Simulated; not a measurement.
# C2H7ClGe: the cost of one run

Program: an electronic-structure code, driven from Python. Level of theory: B3LYP+D3(BJ)/def2-SVP. These are calculated values, not measurements.

### Step 1. The structure

Bond lengths: C1–C2 1.470 Å, C2–Ge3 1.942 Å, Ge3–Cl4 2.098 Å, C1–H5 1.095 Å, C1–H6 1.158 Å, C1–H7 1.130 Å, C2–H8 1.130 Å, C2–H9 1.104 Å, Ge3–H10 1.572 Å, Ge3–H11 1.568 Å. Angles (14 of 18 angles, heavy atoms first): C1–C2–Ge3 109.4°, C2–Ge3–Cl4 112.5°, C1–C2–H8 107.6°, C1–C2–H9 111.4°, Ge3–C2–H8 108.7°, Ge3–C2–H9 110.6°, C2–C1–H5 115.2°, C2–C1–H6 111.5°, C2–C1–H7 111.7°, C2–Ge3–H10 108.2°, C2–Ge3–H11 108.2°, Cl4–Ge3–H10 109.2°, Cl4–Ge3–H11 110.9°, H8–C2–H9 109.0°.

No structure file is read: the coordinates are typed or built in the script.

### Step 2. Script

opt.py

```python
"""Geometry optimisation of C2H7ClGe."""

import itertools

import dft as az
from ase.data import atomic_numbers, covalent_radii
import numpy as np

geometry_ang = [
    ("C", (-0.4599, 1.2485, 0.2651)),
    ("C", (-0.2583, -0.1304, 0.7337)),
    ("Ge", (0.6792, -1.1443, -0.632)),
    ("Cl", (-0.4235, -1.3064, -2.4098)),
    ("H", (0.457, 1.7979, 0.0265)),
    ("H", (-1.0509, 1.8765, 1.0373)),
    ("H", (-1.0999, 1.2841, -0.6652)),
    ("H", (0.387, -0.0863, 1.6598)),
    ("H", (-1.218, -0.6137, 0.9862)),
    ("H", (2.0425, -0.421, -0.9331)),
    ("H", (1.01, -2.5617, -0.0479)),
]
c2h7clge = az.Crystal.molecule()
for symbol, xyz in geometry_ang:
    c2h7clge = c2h7clge.atom(symbol, xyz)

job = (
    c2h7clge.calculation()
    .basis(gaussian="def2-SVP")
    .functional("b3lyp", dispersion="d3bj")
)
symbols = [site.symbol for site in c2h7clge.cartesian_sites]
start = np.array([site.position_ang for site in c2h7clge.cartesian_sites], dtype=float)
report = job.relax(force_tolerance=0.02).run(threads=1).report
end = np.array(report["positions_ang"])

for key in ("converged", "free_energy_ev", "reference_energy_ev", "n_frozen", "n_occupied", "n_virtual"):
    print(f"{key:22s} {report[key]}")

# pairs closer than 1.2 times the sum of covalent radii, before or after
radius = [covalent_radii[atomic_numbers[s]] for s in symbols]
span = lambda where, i, j: np.linalg.norm(where[i] - where[j])
bonded = [(i, j) for i, j in itertools.combinations(range(len(symbols)), 2) if min(span(start, i, j), span(end, i, j)) < 1.2 * (radius[i] + radius[j])]
print("pair        before    after (A)")
for i, j in bonded:
    print(f"{symbols[i]}{i}-{symbols[j]}{j}".ljust(10), f"{span(start, i, j):8.4f} {span(end, i, j):8.4f}")

charges = report["charge_distribution"]
print("dipole moment", round(4.803205 * float(np.linalg.norm(charges["dipole_moment_e_ang"])), 3), "D")
print("Mulliken:", [(s, round(q, 3)) for s, q in zip(symbols, charges["mulliken_charges_e"])])
```

### Step 3. Launch

Run with:

```bash
python opt.py
```

Q: Estimate wall time and peak memory on 1 thread of Arm Neoverse V1, shared host.

About 59 s, with a peak of 0.35 GiB.
